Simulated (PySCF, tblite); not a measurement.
# H₁₅N₃O₄PSi₃+, a fragment of a glass network as drawn (branched 4): infrared bands, interaction energy and NMR shifts, part 3 of 4

tblite 0.8.0 and PySCF 2.14.0. Atoms count from 0, parts from 1.

### 6 NMR shieldings: CAM-B3LYP/pcSseg-0

The job: settings as JSON, then the geometry in Å.

```
{"job": {"kind": "nmr", "xc": "CAM-B3LYP", "basis": "pcSseg-0", "pop": false, "scf": {"level_shift": 0.1}}, "charge": 1, "multiplicity": 1, "parts": [{"atoms": "0-21", "charge": 0, "multiplicity": 1}, {"atoms": "22-25", "charge": 1, "multiplicity": 1}]}
O      2.731132     0.345733    -0.839468
P      2.141377     1.444640     0.044776
O      3.304463     2.144059     0.836402
O      1.589603     2.604285    -0.853061
N      1.006746     0.908934     1.056270
Si    -0.449582     0.138847     0.382276
N     -0.212914     0.128231    -1.315502
Si    -0.899706    -0.890301    -2.578873
N     -0.316857    -1.482453     0.949654
Si    -1.632658    -2.664467     0.954864
H      3.917893     1.577051     1.305171
H      2.247946     3.106153    -1.341415
H      0.854382     1.522706     1.834854
H     -1.566561     0.941984     0.876133
H      0.032192     1.039323    -1.670445
H     -0.598504    -2.268934    -2.178034
H     -0.150163    -0.492847    -3.770154
H     -2.338807    -0.664392    -2.687337
H      0.268096    -1.579462     1.768206
H     -2.340670    -2.597224     2.229643
H     -0.936417    -3.937794     0.766364
H     -2.465152    -2.272448    -0.174242
O      2.037975    -2.047060    -0.582846
H      1.931951    -2.463326    -1.443813
H      1.162150    -2.026762    -0.148732
H      2.451994    -0.656781    -0.735143
```

Method: GIAO CAM-B3LYP/pcSseg-0 NMR shielding, non-relativistic, gas phase.

Log:

```text
final grid: 206096 points
cycle   1  E = -1680.9278829797  dE =  2.199e+00  |g| = 1.173e+00  |ddm| = 5.143e+00
cycle   2  E = -1681.0475368626  dE = -1.197e-01  |g| = 1.007e+00  |ddm| = 2.359e+00
cycle   3  E = -1681.2165741671  dE = -1.690e-01  |g| = 7.639e-02  |ddm| = 8.373e-01
cycle   4  E = -1681.2178157239  dE = -1.242e-03  |g| = 3.906e-02  |ddm| = 1.231e-01
cycle   5  E = -1681.2180958209  dE = -2.801e-04  |g| = 1.069e-02  |ddm| = 4.218e-02
cycle   6  E = -1681.2181198794  dE = -2.406e-05  |g| = 2.117e-03  |ddm| = 1.247e-02
cycle   7  E = -1681.2181209036  dE = -1.024e-06  |g| = 1.125e-03  |ddm| = 3.553e-03
cycle   8  E = -1681.2181211710  dE = -2.674e-07  |g| = 1.484e-04  |ddm| = 1.261e-03
cycle   9  E = -1681.2181211860  dE = -1.496e-08  |g| = 6.899e-05  |ddm| = 5.236e-04
cycle  10  E = -1681.2181211879  dE = -1.892e-09  |g| = 2.814e-05  |ddm| = 1.719e-04
cycle  11  E = -1681.2181211882  dE = -3.110e-10  |g| = 7.987e-06  |ddm| = 6.727e-05
level shift removed, Fock matrix diagonalised once more
converged SCF energy = -1681.2181211882

GIAO shielding tensors (ppm)
atom      isotropic    diamagn.    paramagn.     s11        s22        s33       span
  0 O      224.570     414.578    -190.008    204.334    221.410    247.967     43.633
  1 P      284.694     958.169    -673.475    242.328    282.892    328.862     86.534
  2 O      259.654     402.435    -142.781    226.113    245.959    306.890     80.776
  3 O      255.680     402.476    -146.796    219.416    248.449    299.174     79.758
  4 N      220.115     344.607    -124.492    189.320    218.673    252.350     63.030
  5 Si     381.107     879.637    -498.529    350.278    369.734    423.311     73.033
  6 N      268.929     335.247     -66.318    236.154    254.188    316.445     80.291
  7 Si     432.490     878.807    -446.317    381.266    412.556    503.648    122.382
  8 N      263.133     331.647     -68.514    238.991    253.776    296.631     57.640
  9 Si     427.979     877.958    -449.979    370.568    406.639    506.730    136.162
 10 H       29.766      29.439       0.327     21.809     24.342     43.147     21.338
 11 H       29.202      28.924       0.278     21.375     22.940     43.292     21.917
 12 H       31.841      35.434      -3.593     23.181     28.648     43.694     20.513
 13 H       27.415      31.428      -4.012     22.962     24.499     34.784     11.822
 14 H       34.585      37.050      -2.466     22.707     33.470     47.578     24.871
 15 H       28.515      31.508      -2.993     24.322     28.469     32.755      8.434
 16 H       28.137      29.883      -1.745     23.144     26.575     34.693     11.548
 17 H       28.187      29.332      -1.145     23.648     26.108     34.805     11.156
 18 H       34.257      36.017      -1.760     24.564     32.766     45.442     20.878
 19 H       28.200      28.823      -0.623     23.195     26.397     35.010     11.815
 20 H       27.938      28.758      -0.820     22.938     26.502     34.373     11.435
 21 H       28.623      30.196      -1.573     23.210     29.534     33.126      9.916
 22 O      308.923     396.964     -88.041    261.679    309.723    355.368     93.689
 23 H       30.823      31.217      -0.394     23.412     26.346     42.710     19.298
 24 H       27.699      31.027      -3.328     16.124     20.580     46.393     30.270
 25 H       19.902      25.542      -5.640      4.644     11.277     43.785     39.141

== part 1 alone, relaxed ==
final grid: 178768 points
cycle   1  E = -1604.2717097178  dE =  1.956e+00  |g| = 1.256e+00  |ddm| = 4.976e+00
cycle   2  E = -1604.3134365884  dE = -4.173e-02  |g| = 1.283e+00  |ddm| = 3.047e+00
cycle   3  E = -1604.5957813768  dE = -2.823e-01  |g| = 1.670e-01  |ddm| = 1.349e+00
cycle   4  E = -1604.6005049735  dE = -4.724e-03  |g| = 5.512e-02  |ddm| = 1.784e-01
cycle   5  E = -1604.6010449237  dE = -5.400e-04  |g| = 8.776e-03  |ddm| = 5.476e-02
cycle   6  E = -1604.6010628156  dE = -1.789e-05  |g| = 3.532e-03  |ddm| = 1.418e-02
cycle   7  E = -1604.6010655650  dE = -2.749e-06  |g| = 9.977e-04  |ddm| = 4.594e-03
cycle   8  E = -1604.6010658358  dE = -2.707e-07  |g| = 1.887e-04  |ddm| = 1.696e-03
cycle   9  E = -1604.6010658550  dE = -1.926e-08  |g| = 1.030e-04  |ddm| = 6.258e-04
cycle  10  E = -1604.6010658585  dE = -3.453e-09  |g| = 2.516e-05  |ddm| = 2.174e-04
cycle  11  E = -1604.6010658589  dE = -3.852e-10  |g| = 7.683e-06  |ddm| = 8.823e-05
level shift removed, Fock matrix diagonalised once more
converged SCF energy = -1604.6010658589

GIAO shielding tensors (ppm)
atom      isotropic    diamagn.    paramagn.     s11        s22        s33       span
  0 O      188.959     408.087    -219.128    143.308    187.789    235.779     92.471
  1 P      293.434     957.729    -664.295    209.761    220.811    449.728    239.967
  2 O      243.610     400.309    -156.699    188.283    213.883    328.663    140.380
  3 O      254.431     404.953    -150.522    220.164    239.805    303.323     83.158
  4 N      221.041     347.861    -126.820    182.965    210.337    269.822     86.857
  5 Si     385.791     878.756    -492.965    336.449    398.641    422.284     85.835
  6 N      268.205     338.491     -70.286    241.747    246.111    316.757     75.010
  7 Si     439.466     878.376    -438.911    385.607    418.373    514.417    128.810
  8 N      275.255     334.930     -59.675    243.326    257.164    325.274     81.948
  9 Si     437.117     878.198    -441.080    375.779    416.070    519.503    143.723
 10 H       31.297      29.744       1.553     24.946     25.461     43.484     18.538
 11 H       31.066      32.086      -1.020     24.504     26.831     41.863     17.358
 12 H       32.946      37.396      -4.449     24.425     31.344     43.070     18.645
 13 H       27.706      32.012      -4.306     23.351     25.802     33.965     10.615
 14 H       32.210      35.020      -2.810     17.543     31.020     48.068     30.525
 15 H       28.346      29.508      -1.163     23.953     26.432     34.653     10.699
 16 H       28.403      29.292      -0.889     23.471     26.766     34.973     11.502
 17 H       28.534      30.189      -1.655     24.402     27.680     33.520      9.118
 18 H       34.743      36.653      -1.910     24.564     32.607     47.057     22.494
 19 H       28.389      29.454      -1.065     23.441     26.358     35.369     11.928
 20 H       28.291      29.525      -1.234     23.396     27.874     33.602     10.206
 21 H       28.433      29.889      -1.456     24.848     26.620     33.832      8.985

== part 2 alone, relaxed ==
final grid: 27328 points
cycle   1  E = -76.4541385201  dE =  3.540e-01  |g| = 2.295e-01  |ddm| = 1.327e+00
cycle   2  E = -76.4713740451  dE = -1.724e-02  |g| = 5.859e-02  |ddm| = 2.743e-01
cycle   3  E = -76.4718638667  dE = -4.898e-04  |g| = 4.569e-02  |ddm| = 6.226e-02
cycle   4  E = -76.4721774781  dE = -3.136e-04  |g| = 1.834e-03  |ddm| = 2.031e-02
cycle   5  E = -76.4721784233  dE = -9.451e-07  |g| = 2.196e-04  |ddm| = 1.623e-03
cycle   6  E = -76.4721784591  dE = -3.583e-08  |g| = 4.369e-05  |ddm| = 5.065e-04
cycle   7  E = -76.4721784609  dE = -1.872e-09  |g| = 9.595e-06  |ddm| = 1.304e-04
cycle   8  E = -76.4721784610  dE = -8.865e-11  |g| = 1.376e-06  |ddm| = 3.012e-05
level shift removed, Fock matrix diagonalised once more
converged SCF energy = -76.4721784610

GIAO shielding tensors (ppm)
atom      isotropic    diamagn.    paramagn.     s11        s22        s33       span
  0 O      316.349     389.209     -72.860    273.514    337.752    337.780     64.266
  1 H       25.962      24.340       1.622     19.335     19.851     38.700     19.365
  2 H       25.958      24.336       1.622     19.332     19.847     38.695     19.363
  3 H       25.966      24.344       1.622     19.337     19.855     38.705     19.369
```

It took 75 s on 1 thread of Intel Xeon 6975P-C, shared host; peak memory 1 GiB.

In short: δ O0 119.0, O3 87.9, O2 83.9, O22 34.7, H25 13.42, H13 5.90 ppm.

### 7 Counterpoise and decomposition: minimum 2 of the search, PBE0-D3(BJ)/def2-SVP

The job: settings as JSON, then the geometry in Å.

```
{"job": {"kind": "inter", "xc": "PBE0", "basis": "def2-SVP", "disp": "d3bj"}, "charge": 1, "multiplicity": 1, "parts": [{"atoms": "0-21", "charge": 0, "multiplicity": 1}, {"atoms": "22-25", "charge": 1, "multiplicity": 1}]}
O      3.557922     0.175736    -0.249318
P      2.800158     0.760541     0.950937
O      3.681512     0.520877     2.217394
O      2.671702     2.292112     0.649215
N      1.353826     0.158587     1.312922
Si     0.123230     0.161349     0.045316
N      0.677794    -0.849024    -1.241947
Si    -0.289203    -1.336760    -2.633436
N     -1.272199    -0.320491     0.895706
Si    -2.880102    -0.617953     0.255632
H      4.630992     0.592803     2.093184
H      2.147634     2.816372     1.256316
H      1.367346    -0.588342     1.980608
H      0.099569     1.525011    -0.482025
H      1.335063    -1.562952    -0.959470
H     -1.366410    -2.249725    -2.273780
H      0.719805    -1.956323    -3.502098
H     -0.768647    -0.067247    -3.174562
H     -1.213876    -0.368005     1.900519
H     -3.805809    -0.021191     1.213183
H     -3.059204    -2.066904     0.144881
H     -2.866983     0.029884    -1.052563
O      2.724621     0.854471    -2.533283
H      1.886050     0.372183    -2.575319
H      3.249784     0.621695    -3.305942
H      3.278611     0.488963    -1.188690
```

Level: PBE0-D3(BJ)/def2-SVP interaction energy, counterpoise and uncorrected, gas phase.

Log:

```text
part 1, own basis, geometry of the cluster
coarse grid: 20384 points
cycle   1  E = -1605.0089822562  dE =  1.653e+00  |g| = 1.306e+00  |ddm| = 4.782e+00
cycle   2  E = -1604.3472836270  dE =  6.617e-01  |g| = 2.182e+00  |ddm| = 3.548e+00
cycle   3  E = -1605.3078432801  dE = -9.606e-01  |g| = 4.528e-01  |ddm| = 2.754e+00
cycle   4  E = -1605.3478849897  dE = -4.004e-02  |g| = 8.250e-02  |ddm| = 4.419e-01
cycle   5  E = -1605.3490885897  dE = -1.204e-03  |g| = 2.101e-02  |ddm| = 7.714e-02
cycle   6  E = -1605.3491820226  dE = -9.343e-05  |g| = 7.577e-03  |ddm| = 2.628e-02
cycle   7  E = -1605.3491936143  dE = -1.159e-05  |g| = 1.607e-03  |ddm| = 7.129e-03
cycle   8  E = -1605.3491941965  dE = -5.822e-07  |g| = 3.428e-04  |ddm| = 2.005e-03
final grid: 178768 points
cycle   9  E = -1605.5470165952  dE = -2.775e-05  |g| = 9.973e-03  |ddm| = 2.808e-02
cycle  10  E = -1605.5469893491  dE =  2.725e-05  |g| = 1.517e-02  |ddm| = 2.139e-02
cycle  11  E = -1605.5470367774  dE = -4.743e-05  |g| = 1.459e-03  |ddm| = 1.368e-02
cycle  12  E = -1605.5470371906  dE = -4.133e-07  |g| = 3.004e-04  |ddm| = 1.565e-03
cycle  13  E = -1605.5470372082  dE = -1.751e-08  |g| = 8.826e-05  |ddm| = 3.808e-04
cycle  14  E = -1605.5470372100  dE = -1.832e-09  |g| = 2.182e-05  |ddm| = 1.085e-04
cycle  15  E = -1605.5470372101  dE = -8.731e-11  |g| = 1.025e-05  |ddm| = 2.779e-05
converged SCF energy = -1605.5470372101

part 2, own basis, geometry of the cluster
coarse grid: 2952 points
cycle   1  E = -76.4215616119  dE =  2.610e-01  |g| = 4.140e-01  |ddm| = 1.487e+00
cycle   2  E = -76.3747837361  dE =  4.678e-02  |g| = 6.545e-01  |ddm| = 6.339e-01
cycle   3  E = -76.4611552567  dE = -8.637e-02  |g| = 4.353e-02  |ddm| = 3.955e-01
cycle   4  E = -76.4615427841  dE = -3.875e-04  |g| = 4.577e-03  |ddm| = 2.865e-02
cycle   5  E = -76.4615465752  dE = -3.791e-06  |g| = 4.813e-04  |ddm| = 3.026e-03
final grid: 27328 points
cycle   6  E = -76.4750536578  dE = -7.141e-06  |g| = 2.293e-03  |ddm| = 7.375e-03
cycle   7  E = -76.4750520198  dE =  1.638e-06  |g| = 3.717e-03  |ddm| = 3.397e-03
cycle   8  E = -76.4750547276  dE = -2.708e-06  |g| = 6.272e-05  |ddm| = 2.094e-03
cycle   9  E = -76.4750547286  dE = -1.022e-09  |g| = 1.986e-05  |ddm| = 6.764e-05
cycle  10  E = -76.4750547287  dE = -1.069e-10  |g| = 2.088e-06  |ddm| = 1.665e-05
converged SCF energy = -76.4750547287

part 1, own basis, relaxed alone: E = -1605.5691034279 (as before)

part 2, own basis, relaxed alone: E = -76.5623463371 (as before)

cluster
final grid: 206096 points
cycle   1  E = -1682.2173208008  dE = -1.932e-01  |g| = 3.350e-01  |ddm| = 1.668e+00
cycle   2  E = -1682.2077360527  dE =  9.585e-03  |g| = 4.236e-01  |ddm| = 7.496e-01
cycle   3  E = -1682.2434986237  dE = -3.576e-02  |g| = 7.902e-02  |ddm| = 4.044e-01
cycle   4  E = -1682.2446521144  dE = -1.153e-03  |g| = 1.126e-02  |ddm| = 6.574e-02
cycle   5  E = -1682.2446686347  dE = -1.652e-05  |g| = 7.543e-03  |ddm| = 1.455e-02
cycle   6  E = -1682.2446792060  dE = -1.057e-05  |g| = 1.270e-03  |ddm| = 5.991e-03
cycle   7  E = -1682.2446795189  dE = -3.129e-07  |g| = 3.279e-04  |ddm| = 1.290e-03
cycle   8  E = -1682.2446795386  dE = -1.973e-08  |g| = 1.104e-04  |ddm| = 3.337e-04
cycle   9  E = -1682.2446795409  dE = -2.303e-09  |g| = 2.663e-05  |ddm| = 1.087e-04
cycle  10  E = -1682.2446795410  dE = -1.610e-10  |g| = 5.720e-06  |ddm| = 3.030e-05
converged SCF energy = -1682.2446795410

part 1 in the basis of the cluster
final grid: 206096 points
cycle   1  E = -1605.5522774297  dE = -5.228e-03  |g| = 1.639e-02  |ddm| = 5.072e-01
cycle   2  E = -1605.5522387580  dE =  3.867e-05  |g| = 2.505e-02  |ddm| = 5.099e-02
cycle   3  E = -1605.5523580756  dE = -1.193e-04  |g| = 3.711e-03  |ddm| = 2.550e-02
cycle   4  E = -1605.5523606248  dE = -2.549e-06  |g| = 1.436e-03  |ddm| = 4.839e-03
cycle   5  E = -1605.5523610535  dE = -4.287e-07  |g| = 2.912e-04  |ddm| = 1.450e-03
cycle   6  E = -1605.5523610707  dE = -1.718e-08  |g| = 6.382e-05  |ddm| = 3.054e-04
cycle   7  E = -1605.5523610714  dE = -7.412e-10  |g| = 2.469e-05  |ddm| = 7.206e-05
converged SCF energy = -1605.5523610714

part 2 in the basis of the cluster
final grid: 206096 points
cycle   1  E = -76.4762587662  dE = -1.224e-03  |g| = 4.166e-03  |ddm| = 1.592e-01
cycle   2  E = -76.4762601515  dE = -1.385e-06  |g| = 4.956e-03  |ddm| = 9.179e-03
cycle   3  E = -76.4762647911  dE = -4.640e-06  |g| = 9.543e-04  |ddm| = 3.416e-03
cycle   4  E = -76.4762649699  dE = -1.788e-07  |g| = 8.300e-05  |ddm| = 6.129e-04
cycle   5  E = -76.4762649712  dE = -1.313e-09  |g| = 4.141e-06  |ddm| = 5.871e-05
cycle   6  E = -76.4762649712  dE = -3.482e-12  |g| = 9.185e-07  |ddm| = 3.863e-06
converged SCF energy = -76.4762649712

Interaction energy (kcal/mol)
  counterpoise     -138.120
  uncorrected      -142.226
  dispersion part    -2.545
  deformation        68.970
  binding           -69.150

Decomposition of the uncorrected value (kcal/mol)
  electrostatic     -77.891
  Pauli              76.598
  orbital          -138.389
  dispersion         -2.545

Charge of each part in the cluster: 0.299 0.701
```

It took 97 s on 1 thread of Intel Xeon 6975P-C, shared host; peak memory 0.98 GiB.

In short: -138.1 kcal/mol with counterpoise, basis-set superposition error 4.11.

At this geometry H25 has moved to O0 of another part (1.03 Å), so this energy is mostly that of cutting a chemical bond between strained fragments, not an intermolecular interaction.

(Part 3 of 4 ends here.)
